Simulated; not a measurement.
**B2PLYP/def2-SVP run of C3H6O (propylene oxide)**

What is the electronic atomisation energy of C3H6O (propylene oxide) at B2PLYP/def2-SVP? 

Program for the calculation: unnamed code.

48 further runs of the same task are left out: 48 set aside as unsound or not needed.

**1. The system as given**

C3H6O: 10 atoms, total charge 0, spin state singlet. As SMILES, `CC1CO1`. The shape is that of a PBE0-D4/def2-TZVP optimisation.

Bond lengths: C1–C2 1.495 Å, C2–C3 1.459 Å, C2–O4 1.420 Å, C3–O4 1.418 Å, C1–H5 1.091 Å, C1–H6 1.093 Å, C1–H7 1.093 Å, C2–H8 1.090 Å, C3–H9 1.088 Å, C3–H10 1.087 Å. Some angles: C1–C2–C3 122.2°, C1–C2–O4 116.7°, C3–C2–O4 59.0°, C2–C3–O4 59.1°, C2–O4–C3 61.9°, C1–C2–H8 115.7°, C3–C2–H8 117.1°, O4–C2–H8 113.3°, C2–C1–H5 110.5°, C2–C1–H6 110.6°.

**2. A single-point energy at B2PLYP/def2-SVP**

input.yaml

```yaml
crystal:
  periodic: [false, false, false]
  atoms:
    - {symbol: C, position_ang: [0.210800, 0.403200, -1.162600]}
    - {symbol: C, position_ang: [0.448800, -0.233800, 0.169000]}
    - {symbol: C, position_ang: [-0.546800, -0.202400, 1.234900]}
    - {symbol: O, position_ang: [-0.330600, -1.380700, 0.475800]}
    - {symbol: H, position_ang: [-0.858600, 0.462700, -1.372600]}
    - {symbol: H, position_ang: [0.629100, 1.412900, -1.185300]}
    - {symbol: H, position_ang: [0.685000, -0.176600, -1.958300]}
    - {symbol: H, position_ang: [1.492600, -0.328400, 0.468200]}
    - {symbol: H, position_ang: [-1.496300, 0.297800, 1.056000]}
    - {symbol: H, position_ang: [-0.234000, -0.254600, 2.274900]}
basis:
  gaussian:
    orbitals: def2-SVP
hamiltonian:
  xc: {name: B2PLYP}
correlation:
  frozen_orbitals: {C: 1, H: 0, O: 1}
accuracy: high
output: {orbitals: {seedname: orbitals}}
```

Run with:

```bash
$ dft run input.yaml --threads 1 --pin off --max-ram 3480MiB --events-out events.jsonl --progress --plain --runs-dir runs
```

Log:

```text
Warning: RAYON_NUM_THREADS=1 ignored (pool sized by the plan → 1); use --threads N
Functional definition: B2PLYP
  name "B2PLYP"
  parameter a = 0.53
  parameter c = 0.27
  exchange = (1 - a)*b88_x + a*exact_x
  correlation = (1 - c)*lyp_c + c*(mp2_os + mp2_ss)
2123 factors; integrals over basis functions are off by at most 3.4e-9 eV
mean field evaluation 1: about -5236.8279 eV, gradient 3.5e1 eV
mean field evaluation 2: about -5236.8307 eV, gradient 3.5e1 eV
mean field evaluation 4: about -5239.7047 eV, gradient 4.7e0 eV
mean field evaluation 8: about -5239.7440 eV, gradient 2.4e-1 eV
mean field evaluation 16: about -5239.7441 eV, gradient 3.9e-5 eV
mean field -5239.74410984 eV, -192.5570444106 hartree, gradient 2.4e-8 eV, S^2 0.000000; 0 other end points of the search recorded, 0 dependent functions left out
4 core orbitals not correlated: weight in the atoms' cores, before any rotation towards them, 1.000 or more for the frozen orbitals, at most 0.000 for the correlated occupied ones
reference -5239.74413363 eV, -192.5570452848 hartree; 12, 12 occupied and 70, 70 virtual orbitals, 2123 factors
second order -19.96015241 eV of doubles, -0.00000000 eV of singles
Total energy: -5245.13337478 eV, -192.7550962441 hartree
```

It took 9.9 s on 1 thread of Arm Neoverse V1, shared host; peak memory 0.28 GiB.

**3. The C atom**

job.yaml

```yaml
crystal:
  periodic: [false, false, false]
  atoms:
    - {symbol: C, position_ang: [0.000000, 0.000000, 0.000000]}
basis:
  gaussian:
    orbitals: def2-SVP
magnetization:
  spin_polarized: true
  initial_magnetization: 2
hamiltonian:
  xc: {name: B2PLYP}
correlation:
  frozen_orbitals: {C: 1}
accuracy: high
```

Run the same way, it converges to -37.77593 Eh (log not shown).

**4. The H atom**

in.yaml

```yaml
crystal:
  periodic: [false, false, false]
  atoms:
    - {symbol: H, position_ang: [0.000000, 0.000000, 0.000000]}
basis:
  gaussian:
    orbitals: def2-SVP
accuracy: high
magnetization:
  spin_polarized: true
  initial_magnetization: 1
hamiltonian:
  xc: {name: B2PLYP}
correlation:
  frozen_orbitals: {H: 0}
```

Run the same way, it converges to -0.49793 Eh (log not shown).

**5. The O atom at the same level**

run.yaml

```yaml
crystal:
  periodic: [false, false, false]
  atoms:
    - {symbol: O, position_ang: [0.000000, 0.000000, 0.000000]}
basis:
  gaussian: {orbitals: def2-SVP}
magnetization: {spin_polarized: true, initial_magnetization: 2}
hamiltonian: {xc: {name: B2PLYP}}
correlation: {frozen_orbitals: {O: 1}}
accuracy: high
```

Run the same way, it converges to -74.94441 Eh (log not shown).

**6. Outcome**

At B2PLYP/def2-SVP, 4 core orbitals frozen:

| quantity | value |
| --- | --- |
| molecule: total energy | -192.75510 Eh |
| molecule: HOMO energy (SCF part's orbitals) | -9.27 eV |
| molecule: LUMO energy (SCF part's orbitals) | 3.14 eV |
| molecule: HOMO–LUMO gap (SCF part's orbitals) | 12.41 eV |
| C atom: total energy | -37.77593 Eh |
| C atom: ⟨S²⟩ | 2.004 |
| H atom: total energy | -0.49793 Eh |
| H atom: ⟨S²⟩ | 0.750 |
| O atom: total energy | -74.94441 Eh |
| O atom: ⟨S²⟩ | 2.003 |
| electronic atomisation energy | 40.690 eV |

In words: Taking the molecule apart into free atoms costs 40.69 eV (3926 kJ/mol), before zero-point energy and without spin-orbit coupling.
